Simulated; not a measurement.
# UPBE/def2-SVPD run of ZnNH2 (SMILES [NH2][Zn])

What is the vertical ionisation energy of ZnNH2 at UPBE/def2-SVPD? 

The calculation is run with an electronic-structure code.

39 further runs of the same task are left out: 39 set aside as unsound or not needed. Runs told in other sessions of the task aren't counted.

## (1) The structure to begin with

ZnNH2: 4 atoms, total charge 0, spin state doublet. As SMILES, `[NH2][Zn]`. The coordinates come from a PBE0-D4/def2-TZVP relaxation.

Bond lengths: N1–Zn2 1.893 Å, N1–H3 1.017 Å, N1–H4 1.017 Å. Angles: Zn2–N1–H3 111.1°, Zn2–N1–H4 111.1°, H3–N1–H4 106.0°.

## (2) The energy at UPBE/def2-SVPD

File input.yaml:

```yaml
crystal:
  periodic: [false, false, false]
  atoms:
    - {symbol: "N", position_ang: [-0.287500, 0.194300, 0.090800]}
    - {symbol: Zn, position_ang: [1.472700, -0.164600, 0.686900]}
    - {symbol: H, position_ang: [-0.844000, -0.656000, 0.057600]}
    - {symbol: H, position_ang: [-0.285700, 0.565800, -0.855600]}
basis:
  gaussian:
    orbitals: def2-SVPD
hamiltonian:
  xc: pbe
accuracy: high
magnetization:
  spin_polarized: true
  initial_magnetization: 1
output: {orbitals: {seedname: orbitals}}
```

Command:

```bash
$ dft run input.yaml --threads 1 --pin off --max-ram 2610MiB --events-out events.jsonl --progress --plain --runs-dir runs
```

The log of the run:

```text
Warning: RAYON_NUM_THREADS=1 ignored (pool sized by the plan → 1); use --threads N
Functional definition: PBE
  name "PBE"
  parameter kappa = 0.804
  parameter beta = 0.06672455060314922
  exchange = pbe_x(kappa = kappa, mu = beta*pi^2/3)
  correlation = pbe_c(beta = beta)
1331 factors; integrals over basis functions are off by at most 4.1e-9 eV
mean field evaluation 1: about -49912.6063 eV, gradient 5.4e1 eV
mean field evaluation 2: about -49810.9964 eV, gradient 1.1e2 eV
mean field evaluation 4: about -49923.0981 eV, gradient 2.0e1 eV
mean field evaluation 8: about -49924.3484 eV, gradient 2.1e-1 eV
mean field evaluation 16: about -49924.3488 eV, gradient 1.2e-4 eV
mean field -49924.34875386 eV, -1834.6859767652 hartree, gradient 2.4e-8 eV, S^2 0.752438; 0 other end points of the search recorded, 0 dependent functions left out
reference -49924.34875734 eV, -1834.6859768934 hartree; 20, 19 occupied and 50, 51 virtual orbitals, 1331 factors
Total energy: -49924.34875734 eV, -1834.6859768934 hartree
```

Run time: 5.4 s. Hardware: 1 thread of Arm Neoverse V2, shared host; peak memory 0.2 GiB.

## (3) The singlet cation at the same level

File run.yaml:

```yaml
crystal:
  periodic: [false, false, false]
  atoms:
    - {symbol: "N", position_ang: [-0.287500, 0.194300, 0.090800]}
    - {symbol: Zn, position_ang: [1.472700, -0.164600, 0.686900]}
    - {symbol: H, position_ang: [-0.844000, -0.656000, 0.057600]}
    - {symbol: H, position_ang: [-0.285700, 0.565800, -0.855600]}
basis:
  gaussian: {orbitals: def2-SVPD}
hamiltonian: {xc: {name: PBE}}
accuracy: high
output: {orbitals: {seedname: orbitals}}
total_charge: 1
```

Command:

```bash
$ dft run run.yaml --threads 1 --pin off --max-ram 2610MiB --events-out events.jsonl --progress --plain --runs-dir runs
```

The log of the run:

```text
Warning: RAYON_NUM_THREADS=1 ignored (pool sized by the plan → 1); use --threads N
Functional definition: PBE
  name "PBE"
  parameter kappa = 0.804
  parameter beta = 0.06672455060314922
  exchange = pbe_x(kappa = kappa, mu = beta*pi^2/3)
  correlation = pbe_c(beta = beta)
1330 factors; integrals over basis functions are off by at most 4.1e-9 eV
mean field evaluation 1: about -49885.7124 eV, gradient 1.2e2 eV
mean field evaluation 2: about -49688.8190 eV, gradient 2.0e2 eV
mean field evaluation 4: about -49915.7471 eV, gradient 1.6e1 eV
mean field evaluation 8: about -49916.5138 eV, gradient 4.3e-1 eV
mean field evaluation 16: about -49916.5113 eV, gradient 1.4e-4 eV
mean field -49916.51133127 eV, -1834.3979567975 hartree, gradient 1.4e-8 eV, S^2 0.000000; 1 other end points of the search recorded, 0 dependent functions left out
reference -49916.51133573 eV, -1834.3979569615 hartree; 19, 19 occupied and 51, 51 virtual orbitals, 1330 factors
Total energy: -49916.51133573 eV, -1834.3979569615 hartree
```

Run time: 3.6 s. Hardware: 1 thread of Arm Neoverse V2, shared host; peak memory 0.16 GiB.

## (4) What came out

At UPBE/def2-SVPD:

| quantity | value |
| --- | --- |
| doublet ZnNH2: total energy | -1834.68598 Eh |
| doublet ZnNH2: HOMO energy (highest over α and β) | -4.63 eV |
| doublet ZnNH2: LUMO energy (lowest over α and β) | -3.50 eV |
| doublet ZnNH2: ⟨S²⟩ | 0.752 |
| singlet cation: total energy | -1834.39796 Eh |
| singlet cation: HOMO energy | -12.46 eV |
| singlet cation: LUMO energy | -11.06 eV |
| singlet cation: HOMO–LUMO gap | 1.40 eV |
| vertical ionisation energy (to the singlet cation) | 7.837 eV |

The vertical ionisation energy comes to 7.84 eV (181 kcal/mol). Only the singlet of the ionised species was computed; a triplet could lie lower.
